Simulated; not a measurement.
# IO radical: the potential curve near its minimum, part 2 of 3

The task, for IO radical: the potential curve near its minimum. Spin multiplicity 2.

Gaussian bases. The steps go on from the part before.

**19. Bond length 1.9696 Å, PBE-D4/def2-QZVPP**

The input, input.yaml:

```yaml
crystal:
  periodic: [false, false, false]
  atoms:
    - { symbol: O, position_ang: [0.0, 0.0, 0.0] }
    - { symbol: I, position_ang: [0.0, 0.0, 1.9696] }
magnetization:
  spin_polarized: true
  initial_magnetization: 1
basis:
  gaussian: { orbitals: def2-QZVPP.json }
hamiltonian:
  xc: pbe
  dispersion: d4
```

Launch:

```
$ dft run input.yaml --threads 2 --pin off --max-ram 5120MiB --backend cpu --events-out ev --progress --plain --runs-dir out
```

Standard output, shortened:

```text
Warning: RAYON_NUM_THREADS=2 ignored (pool sized by the plan → 2); use --threads N
[...]
Functional definition: PBE
[...]
571 factors; their error is unknown
[...]
mean field -10144.32646430 eV, -372.7971214915 hartree, gradient 1.7e-5 eV, S^2 0.753821; 1 other end points of the search recorded, 0 dependent functions left out
reference -10144.32649272 eV, -372.7971225359 hartree; 17, 16 occupied and 122, 123 virtual orbitals, 571 factors
Total energy: -10144.35059835 eV, -372.7980084015 hartree
```

It took 3.7 s on 2 threads of Intel Xeon at 2.50GHz (Skylake/Cascade Lake), shared host; peak memory 0.21 GiB.

**20. Bond length 2.035 Å, PBE-D4/def2-QZVPP**

input.yaml, as its differences from that of step 19:

```diff
@@ -4,3 +4,3 @@
     - { symbol: O, position_ang: [0.0, 0.0, 0.0] }
-    - { symbol: I, position_ang: [0.0, 0.0, 1.9696] }
+    - { symbol: I, position_ang: [0.0, 0.0, 2.035] }
 magnetization:
```

Launch:

```
$ dft run input.yaml --threads 2 --pin off --max-ram 5120MiB --backend cpu --events-out ev --progress --plain --runs-dir out
```

Standard output, shortened:

```text
Warning: RAYON_NUM_THREADS=2 ignored (pool sized by the plan → 2); use --threads N
[...]
Functional definition: PBE
[...]
571 factors; their error is unknown
[...]
mean field -10144.18617849 eV, -372.7919660832 hartree, gradient 2.7e-5 eV, S^2 0.754423; 2 other end points of the search recorded, 0 dependent functions left out
reference -10144.18620691 eV, -372.7919671277 hartree; 17, 16 occupied and 122, 123 virtual orbitals, 571 factors
Total energy: -10144.21022591 eV, -372.7928498095 hartree
```

Wall time 4.2 s (2 threads of Intel Xeon at 2.50GHz (Skylake/Cascade Lake), shared host); peak memory 0.21 GiB.

**21. Bond length 2.1283 Å, PBE-D4/def2-QZVPP**

input.yaml, as its differences from that of step 20:

```diff
@@ -4,3 +4,3 @@
     - { symbol: O, position_ang: [0.0, 0.0, 0.0] }
-    - { symbol: I, position_ang: [0.0, 0.0, 2.035] }
+    - { symbol: I, position_ang: [0.0, 0.0, 2.1283] }
 magnetization:
```

Launch:

```
$ dft run input.yaml --threads 2 --pin off --max-ram 5120MiB --backend cpu --events-out ev --progress --plain --runs-dir out
```

Standard output, shortened:

```text
Warning: RAYON_NUM_THREADS=2 ignored (pool sized by the plan → 2); use --threads N
[...]
Functional definition: PBE
[...]
571 factors; their error is unknown
[...]
mean field -10143.91505813 eV, -372.7820025936 hartree, gradient 5.1e-5 eV, S^2 0.755970; 8 other end points of the search recorded, 0 dependent functions left out
reference -10143.91508650 eV, -372.7820036364 hartree; 17, 16 occupied and 122, 123 virtual orbitals, 571 factors
Total energy: -10143.93896562 eV, -372.7828811778 hartree
```

It took 9.5 s on 2 threads of Intel Xeon at 2.50GHz (Skylake/Cascade Lake), shared host; peak memory 0.24 GiB.

**22. Bond length 1.6429 Å, r2SCAN-D4/def2-QZVPP**

The input, input.yaml:

```yaml
crystal:
  periodic: [false, false, false]
  atoms:
    - { symbol: O, position_ang: [0.0, 0.0, 0.0] }
    - { symbol: I, position_ang: [0.0, 0.0, 1.6429] }
magnetization:
  spin_polarized: true
  initial_magnetization: 1
basis:
  gaussian: { orbitals: def2-QZVPP.json }
hamiltonian:
  xc: r2scan
  dispersion: d4
```

Launch:

```
$ dft run input.yaml --threads 2 --pin off --max-ram 5120MiB --backend cpu --events-out ev --progress --plain --runs-dir out
```

Standard output, shortened:

```text
Warning: RAYON_NUM_THREADS=2 ignored (pool sized by the plan → 2); use --threads N
[...]
Functional definition: r2SCAN
[...]
571 factors; their error is unknown
[...]
mean field -10147.75173076 eV, -372.9229977121 hartree, gradient 2.6e-5 eV, S^2 0.756737; 1 other end points of the search recorded, 0 dependent functions left out
reference -10147.75174194 eV, -372.9229981230 hartree; 17, 16 occupied and 122, 123 virtual orbitals, 571 factors
Total energy: -10147.75654781 eV, -372.9231747354 hartree
```

It took 7.3 s on 2 threads of Intel Xeon at 2.50GHz (Skylake/Cascade Lake), shared host; peak memory 0.23 GiB.

**23. Bond length 1.7176 Å, r2SCAN-D4/def2-QZVPP**

input.yaml, as its differences from that of step 22:

```diff
@@ -4,3 +4,3 @@
     - { symbol: O, position_ang: [0.0, 0.0, 0.0] }
-    - { symbol: I, position_ang: [0.0, 0.0, 1.6429] }
+    - { symbol: I, position_ang: [0.0, 0.0, 1.7176] }
 magnetization:
```

Launch:

```
$ dft run input.yaml --threads 2 --pin off --max-ram 5120MiB --backend cpu --events-out ev --progress --plain --runs-dir out
```

Standard output, shortened:

```text
Warning: RAYON_NUM_THREADS=2 ignored (pool sized by the plan → 2); use --threads N
[...]
Functional definition: r2SCAN
[...]
571 factors; their error is unknown
[...]
mean field -10148.37766579 eV, -372.9460004004 hartree, gradient 4.4e-5 eV, S^2 0.757205; 1 other end points of the search recorded, 0 dependent functions left out
reference -10148.37767693 eV, -372.9460008097 hartree; 17, 16 occupied and 122, 123 virtual orbitals, 571 factors
Total energy: -10148.38247458 eV, -372.9461771200 hartree
```

It took 7.1 s on 2 threads of Intel Xeon at 2.50GHz (Skylake/Cascade Lake), shared host; peak memory 0.23 GiB.

**24. Bond length 1.783 Å, r2SCAN-D4/def2-QZVPP**

input.yaml, as its differences from that of step 23:

```diff
@@ -4,3 +4,3 @@
     - { symbol: O, position_ang: [0.0, 0.0, 0.0] }
-    - { symbol: I, position_ang: [0.0, 0.0, 1.7176] }
+    - { symbol: I, position_ang: [0.0, 0.0, 1.783] }
 magnetization:
```

Launch:

```
$ dft run input.yaml --threads 2 --pin off --max-ram 5120MiB --backend cpu --events-out ev --progress --plain --runs-dir out
```

Standard output, shortened:

```text
Warning: RAYON_NUM_THREADS=2 ignored (pool sized by the plan → 2); use --threads N
[...]
Functional definition: r2SCAN
[...]
571 factors; their error is unknown
[...]
mean field -10148.65917636 eV, -372.9563457230 hartree, gradient 7.4e-5 eV, S^2 0.757617; 1 other end points of the search recorded, 0 dependent functions left out
reference -10148.65918747 eV, -372.9563461313 hartree; 17, 16 occupied and 122, 123 virtual orbitals, 571 factors
Total energy: -10148.66397768 eV, -372.9565221681 hartree
```

It took 7.4 s on 2 threads of Intel Xeon at 2.50GHz (Skylake/Cascade Lake), shared host; peak memory 0.23 GiB.

**25. Bond length 1.8296 Å, r2SCAN-D4/def2-QZVPP**

input.yaml, as its differences from that of step 24:

```diff
@@ -4,3 +4,3 @@
     - { symbol: O, position_ang: [0.0, 0.0, 0.0] }
-    - { symbol: I, position_ang: [0.0, 0.0, 1.783] }
+    - { symbol: I, position_ang: [0.0, 0.0, 1.8296] }
 magnetization:
```

Launch:

```
$ dft run input.yaml --threads 2 --pin off --max-ram 5120MiB --backend cpu --events-out ev --progress --plain --runs-dir out
```

Standard output, shortened:

```text
Warning: RAYON_NUM_THREADS=2 ignored (pool sized by the plan → 2); use --threads N
[...]
Functional definition: r2SCAN
[...]
571 factors; their error is unknown
[...]
mean field -10148.75041284 eV, -372.9596986016 hartree, gradient 5.0e-5 eV, S^2 0.757924; 1 other end points of the search recorded, 0 dependent functions left out
reference -10148.75042393 eV, -372.9596990094 hartree; 17, 16 occupied and 122, 123 virtual orbitals, 571 factors
Total energy: -10148.75520868 eV, -372.9598748455 hartree
```

Wall time 7.2 s (2 threads of Intel Xeon at 2.50GHz (Skylake/Cascade Lake), shared host); peak memory 0.23 GiB.

**26. Bond length 1.867 Å, r2SCAN-D4/def2-QZVPP**

input.yaml, as its differences from that of step 25:

```diff
@@ -4,3 +4,3 @@
     - { symbol: O, position_ang: [0.0, 0.0, 0.0] }
-    - { symbol: I, position_ang: [0.0, 0.0, 1.8296] }
+    - { symbol: I, position_ang: [0.0, 0.0, 1.867] }
 magnetization:
```

Launch:

```
$ dft run input.yaml --threads 2 --pin off --max-ram 5120MiB --backend cpu --events-out ev --progress --plain --runs-dir out
```

Standard output, shortened:

```text
Warning: RAYON_NUM_THREADS=2 ignored (pool sized by the plan → 2); use --threads N
[...]
Functional definition: r2SCAN
[...]
571 factors; their error is unknown
[...]
mean field -10148.77336037 eV, -372.9605419081 hartree, gradient 7.5e-5 eV, S^2 0.758197; 2 other end points of the search recorded, 0 dependent functions left out
reference -10148.77337146 eV, -372.9605423155 hartree; 17, 16 occupied and 122, 123 virtual orbitals, 571 factors
Total energy: -10148.77815172 eV, -372.9607179868 hartree
```

Wall time 7.4 s (2 threads of Intel Xeon at 2.50GHz (Skylake/Cascade Lake), shared host); peak memory 0.23 GiB.

**27. Bond length 1.9136 Å, r2SCAN-D4/def2-QZVPP**

input.yaml, as its differences from that of step 26:

```diff
@@ -4,3 +4,3 @@
     - { symbol: O, position_ang: [0.0, 0.0, 0.0] }
-    - { symbol: I, position_ang: [0.0, 0.0, 1.867] }
+    - { symbol: I, position_ang: [0.0, 0.0, 1.9136] }
 magnetization:
```

Launch:

```
$ dft run input.yaml --threads 2 --pin off --max-ram 5120MiB --backend cpu --events-out ev --progress --plain --runs-dir out
```

Standard output, shortened:

```text
Warning: RAYON_NUM_THREADS=2 ignored (pool sized by the plan → 2); use --threads N
[...]
Functional definition: r2SCAN
[...]
571 factors; their error is unknown
[...]
mean field -10148.75265215 eV, -372.9597808948 hartree, gradient 5.0e-5 eV, S^2 0.758606; 1 other end points of the search recorded, 0 dependent functions left out
reference -10148.75266323 eV, -372.9597813020 hartree; 17, 16 occupied and 122, 123 virtual orbitals, 571 factors
Total energy: -10148.75743776 eV, -372.9599567629 hartree
```

Wall time 7.1 s (2 threads of Intel Xeon at 2.50GHz (Skylake/Cascade Lake), shared host); peak memory 0.23 GiB.

**28. Bond length 1.9696 Å, r2SCAN-D4/def2-QZVPP**

input.yaml, as its differences from that of step 27:

```diff
@@ -4,3 +4,3 @@
     - { symbol: O, position_ang: [0.0, 0.0, 0.0] }
-    - { symbol: I, position_ang: [0.0, 0.0, 1.9136] }
+    - { symbol: I, position_ang: [0.0, 0.0, 1.9696] }
 magnetization:
```

Launch:

```
$ dft run input.yaml --threads 2 --pin off --max-ram 5120MiB --backend cpu --events-out ev --progress --plain --runs-dir out
```

Standard output, shortened:

```text
Warning: RAYON_NUM_THREADS=2 ignored (pool sized by the plan → 2); use --threads N
[...]
Functional definition: r2SCAN
[...]
571 factors; their error is unknown
[...]
mean field -10148.67221057 eV, -372.9568247214 hartree, gradient 1.8e-5 eV, S^2 0.759301; 2 other end points of the search recorded, 0 dependent functions left out
reference -10148.67222165 eV, -372.9568251286 hartree; 17, 16 occupied and 122, 123 virtual orbitals, 571 factors
Total energy: -10148.67698911 eV, -372.9570003296 hartree
```

Run time: 8.1 s. Hardware: 2 threads of Intel Xeon at 2.50GHz (Skylake/Cascade Lake), shared host; peak memory 0.23 GiB.

**29. Bond length 2.035 Å, r2SCAN-D4/def2-QZVPP**

input.yaml, as its differences from that of step 28:

```diff
@@ -4,3 +4,3 @@
     - { symbol: O, position_ang: [0.0, 0.0, 0.0] }
-    - { symbol: I, position_ang: [0.0, 0.0, 1.9696] }
+    - { symbol: I, position_ang: [0.0, 0.0, 2.035] }
 magnetization:
```

Launch:

```
$ dft run input.yaml --threads 2 --pin off --max-ram 5120MiB --backend cpu --events-out ev --progress --plain --runs-dir out
```

Standard output, shortened:

```text
Warning: RAYON_NUM_THREADS=2 ignored (pool sized by the plan → 2); use --threads N
[...]
Functional definition: r2SCAN
[...]
571 factors; their error is unknown
[...]
mean field -10148.52337236 eV, -372.9513550180 hartree, gradient 1.8e-5 eV, S^2 0.760672; 2 other end points of the search recorded, 0 dependent functions left out
reference -10148.52338345 eV, -372.9513554256 hartree; 17, 16 occupied and 122, 123 virtual orbitals, 571 factors
Total energy: -10148.52814239 eV, -372.9515303133 hartree
```

Wall time 7.9 s (2 threads of Intel Xeon at 2.50GHz (Skylake/Cascade Lake), shared host); peak memory 0.23 GiB.

**30. Bond length 2.1283 Å, r2SCAN-D4/def2-QZVPP**

input.yaml, as its differences from that of step 29:

```diff
@@ -4,3 +4,3 @@
     - { symbol: O, position_ang: [0.0, 0.0, 0.0] }
-    - { symbol: I, position_ang: [0.0, 0.0, 2.035] }
+    - { symbol: I, position_ang: [0.0, 0.0, 2.1283] }
 magnetization:
```

Launch:

```
$ dft run input.yaml --threads 2 --pin off --max-ram 5120MiB --backend cpu --events-out ev --progress --plain --runs-dir out
```

Standard output, shortened:

```text
Warning: RAYON_NUM_THREADS=2 ignored (pool sized by the plan → 2); use --threads N
[...]
Functional definition: r2SCAN
[...]
571 factors; their error is unknown
[...]
mean field -10148.24697865 eV, -372.9411977366 hartree, gradient 5.9e-6 eV, S^2 0.765007; 2 other end points of the search recorded, 0 dependent functions left out
reference -10148.24698977 eV, -372.9411981454 hartree; 17, 16 occupied and 122, 123 virtual orbitals, 571 factors
Total energy: -10148.25173613 eV, -372.9413725707 hartree
```

Wall time 9.4 s (2 threads of Intel Xeon at 2.50GHz (Skylake/Cascade Lake), shared host); peak memory 0.23 GiB.

**31. Bond length 1.6429 Å, B3LYP-D4/def2-QZVPP**

The input, input.yaml:

```yaml
crystal:
  periodic: [false, false, false]
  atoms:
    - { symbol: O, position_ang: [0.0, 0.0, 0.0] }
    - { symbol: I, position_ang: [0.0, 0.0, 1.6429] }
magnetization:
  spin_polarized: true
  initial_magnetization: 1
basis:
  gaussian: { orbitals: def2-QZVPP.json }
hamiltonian:
  xc: { name: B3LYP }
  dispersion: d4
```

Launch:

```
$ dft run input.yaml --threads 2 --pin off --max-ram 5120MiB --backend cpu --events-out ev --progress --plain --runs-dir out
```

Standard output, shortened:

```text
Warning: RAYON_NUM_THREADS=2 ignored (pool sized by the plan → 2); use --threads N
[...]
Functional definition: B3LYP
[...]
603 factors; their error is unknown
[...]
mean field -10148.11966924 eV, -372.9365192019 hartree, gradient 2.6e-5 eV, S^2 0.754984; 0 other end points of the search recorded, 0 dependent functions left out
reference -10148.11984143 eV, -372.9365255297 hartree; 17, 16 occupied and 122, 123 virtual orbitals, 603 factors
Total energy: -10148.16065383 eV, -372.9380253577 hartree
```

It took 3.9 s on 2 threads of Intel Xeon at 2.50GHz (Skylake/Cascade Lake), shared host; peak memory 0.23 GiB.

**32. Bond length 1.7176 Å, B3LYP-D4/def2-QZVPP**

input.yaml, as its differences from that of step 31:

```diff
@@ -4,3 +4,3 @@
     - { symbol: O, position_ang: [0.0, 0.0, 0.0] }
-    - { symbol: I, position_ang: [0.0, 0.0, 1.6429] }
+    - { symbol: I, position_ang: [0.0, 0.0, 1.7176] }
 magnetization:
```

Launch:

```
$ dft run input.yaml --threads 2 --pin off --max-ram 5120MiB --backend cpu --events-out ev --progress --plain --runs-dir out
```

Standard output, shortened:

```text
Warning: RAYON_NUM_THREADS=2 ignored (pool sized by the plan → 2); use --threads N
[...]
Functional definition: B3LYP
[...]
603 factors; their error is unknown
[...]
mean field -10148.76181163 eV, -372.9601174997 hartree, gradient 1.3e-5 eV, S^2 0.755525; 0 other end points of the search recorded, 0 dependent functions left out
reference -10148.76198534 eV, -372.9601238834 hartree; 17, 16 occupied and 122, 123 virtual orbitals, 603 factors
Total energy: -10148.80270122 eV, -372.9616201643 hartree
```

Run time: 3.6 s. Hardware: 2 threads of Intel Xeon at 2.50GHz (Skylake/Cascade Lake), shared host; peak memory 0.23 GiB.

**33. Bond length 1.783 Å, B3LYP-D4/def2-QZVPP**

input.yaml, as its differences from that of step 32:

```diff
@@ -4,3 +4,3 @@
     - { symbol: O, position_ang: [0.0, 0.0, 0.0] }
-    - { symbol: I, position_ang: [0.0, 0.0, 1.7176] }
+    - { symbol: I, position_ang: [0.0, 0.0, 1.783] }
 magnetization:
```

Launch:

```
$ dft run input.yaml --threads 2 --pin off --max-ram 5120MiB --backend cpu --events-out ev --progress --plain --runs-dir out
```

Standard output, shortened:

```text
Warning: RAYON_NUM_THREADS=2 ignored (pool sized by the plan → 2); use --threads N
[...]
Functional definition: B3LYP
[...]
603 factors; their error is unknown
[...]
mean field -10149.05685802 eV, -372.9709602544 hartree, gradient 6.3e-5 eV, S^2 0.755998; 0 other end points of the search recorded, 0 dependent functions left out
reference -10149.05703319 eV, -372.9709666919 hartree; 17, 16 occupied and 122, 123 virtual orbitals, 603 factors
Total energy: -10149.09765628 eV, -372.9724595629 hartree
```

Wall time 4 s (2 threads of Intel Xeon at 2.50GHz (Skylake/Cascade Lake), shared host); peak memory 0.23 GiB.

**34. Bond length 1.8296 Å, B3LYP-D4/def2-QZVPP**

input.yaml, as its differences from that of step 33:

```diff
@@ -4,3 +4,3 @@
     - { symbol: O, position_ang: [0.0, 0.0, 0.0] }
-    - { symbol: I, position_ang: [0.0, 0.0, 1.783] }
+    - { symbol: I, position_ang: [0.0, 0.0, 1.8296] }
 magnetization:
```

Launch:

```
$ dft run input.yaml --threads 2 --pin off --max-ram 5120MiB --backend cpu --events-out ev --progress --plain --runs-dir out
```

Standard output, shortened:

```text
Warning: RAYON_NUM_THREADS=2 ignored (pool sized by the plan → 2); use --threads N
[...]
Functional definition: B3LYP
[...]
603 factors; their error is unknown
[...]
mean field -10149.15737300 eV, -372.9746541117 hartree, gradient 2.7e-5 eV, S^2 0.756346; 0 other end points of the search recorded, 0 dependent functions left out
reference -10149.15754920 eV, -372.9746605869 hartree; 17, 16 occupied and 122, 123 virtual orbitals, 603 factors
Total energy: -10149.19810064 eV, -372.9761508248 hartree
```

Run time: 4 s. Hardware: 2 threads of Intel Xeon at 2.50GHz (Skylake/Cascade Lake), shared host; peak memory 0.23 GiB.

**35. Bond length 1.867 Å, B3LYP-D4/def2-QZVPP**

input.yaml, as its differences from that of step 34:

```diff
@@ -4,3 +4,3 @@
     - { symbol: O, position_ang: [0.0, 0.0, 0.0] }
-    - { symbol: I, position_ang: [0.0, 0.0, 1.8296] }
+    - { symbol: I, position_ang: [0.0, 0.0, 1.867] }
 magnetization:
```

Launch:

```
$ dft run input.yaml --threads 2 --pin off --max-ram 5120MiB --backend cpu --events-out ev --progress --plain --runs-dir out
```

Standard output, shortened:

```text
Warning: RAYON_NUM_THREADS=2 ignored (pool sized by the plan → 2); use --threads N
[...]
Functional definition: B3LYP
[...]
603 factors; their error is unknown
[...]
mean field -10149.18755353 eV, -372.9757632257 hartree, gradient 2.3e-5 eV, S^2 0.756651; 0 other end points of the search recorded, 0 dependent functions left out
reference -10149.18773050 eV, -372.9757697292 hartree; 17, 16 occupied and 122, 123 virtual orbitals, 603 factors
Total energy: -10149.22822068 eV, -372.9772577160 hartree
```

Run time: 4.2 s. Hardware: 2 threads of Intel Xeon at 2.50GHz (Skylake/Cascade Lake), shared host; peak memory 0.23 GiB.

**36. Bond length 1.9136 Å, B3LYP-D4/def2-QZVPP**

input.yaml, as its differences from that of step 35:

```diff
@@ -4,3 +4,3 @@
     - { symbol: O, position_ang: [0.0, 0.0, 0.0] }
-    - { symbol: I, position_ang: [0.0, 0.0, 1.867] }
+    - { symbol: I, position_ang: [0.0, 0.0, 1.9136] }
 magnetization:
```

Launch:

```
$ dft run input.yaml --threads 2 --pin off --max-ram 5120MiB --backend cpu --events-out ev --progress --plain --runs-dir out
```

Standard output, shortened:

```text
Warning: RAYON_NUM_THREADS=2 ignored (pool sized by the plan → 2); use --threads N
[...]
Functional definition: B3LYP
[...]
603 factors; their error is unknown
[...]
mean field -10149.17555913 eV, -372.9753224399 hartree, gradient 6.7e-6 eV, S^2 0.757103; 0 other end points of the search recorded, 0 dependent functions left out
reference -10149.17573696 eV, -372.9753289750 hartree; 17, 16 occupied and 122, 123 virtual orbitals, 603 factors
Total energy: -10149.21614567 eV, -372.9768139675 hartree
```

It took 4.3 s on 2 threads of Intel Xeon at 2.50GHz (Skylake/Cascade Lake), shared host; peak memory 0.23 GiB.

**37. Bond length 1.9696 Å, B3LYP-D4/def2-QZVPP**

input.yaml, as its differences from that of step 36:

```diff
@@ -4,3 +4,3 @@
     - { symbol: O, position_ang: [0.0, 0.0, 0.0] }
-    - { symbol: I, position_ang: [0.0, 0.0, 1.9136] }
+    - { symbol: I, position_ang: [0.0, 0.0, 1.9696] }
 magnetization:
```

Launch:

```
$ dft run input.yaml --threads 2 --pin off --max-ram 5120MiB --backend cpu --events-out ev --progress --plain --runs-dir out
```

Standard output, shortened:

```text
Warning: RAYON_NUM_THREADS=2 ignored (pool sized by the plan → 2); use --threads N
[...]
Functional definition: B3LYP
[...]
603 factors; their error is unknown
[...]
mean field -10149.10512837 eV, -372.9727341570 hartree, gradient 2.7e-5 eV, S^2 0.757854; 0 other end points of the search recorded, 0 dependent functions left out
reference -10149.10530706 eV, -372.9727407238 hartree; 17, 16 occupied and 122, 123 virtual orbitals, 603 factors
Total energy: -10149.14560951 eV, -372.9742218114 hartree
```

Run time: 4 s. Hardware: 2 threads of Intel Xeon at 2.50GHz (Skylake/Cascade Lake), shared host; peak memory 0.23 GiB.

**38. Bond length 2.035 Å, B3LYP-D4/def2-QZVPP**

input.yaml, as its differences from that of step 37:

```diff
@@ -4,3 +4,3 @@
     - { symbol: O, position_ang: [0.0, 0.0, 0.0] }
-    - { symbol: I, position_ang: [0.0, 0.0, 1.9696] }
+    - { symbol: I, position_ang: [0.0, 0.0, 2.035] }
 magnetization:
```

Launch:

```
$ dft run input.yaml --threads 2 --pin off --max-ram 5120MiB --backend cpu --events-out ev --progress --plain --runs-dir out
```

Standard output, shortened:

```text
Warning: RAYON_NUM_THREADS=2 ignored (pool sized by the plan → 2); use --threads N
[...]
Functional definition: B3LYP
[...]
603 factors; their error is unknown
[...]
mean field -10148.96730563 eV, -372.9676692650 hartree, gradient 2.3e-5 eV, S^2 0.759312; 1 other end points of the search recorded, 0 dependent functions left out
reference -10148.96748506 eV, -372.9676758588 hartree; 17, 16 occupied and 122, 123 virtual orbitals, 603 factors
Total energy: -10149.00765061 eV, -372.9691519153 hartree
```

Run time: 4.2 s. Hardware: 2 threads of Intel Xeon at 2.50GHz (Skylake/Cascade Lake), shared host; peak memory 0.23 GiB.

[end of part 2 of 3]
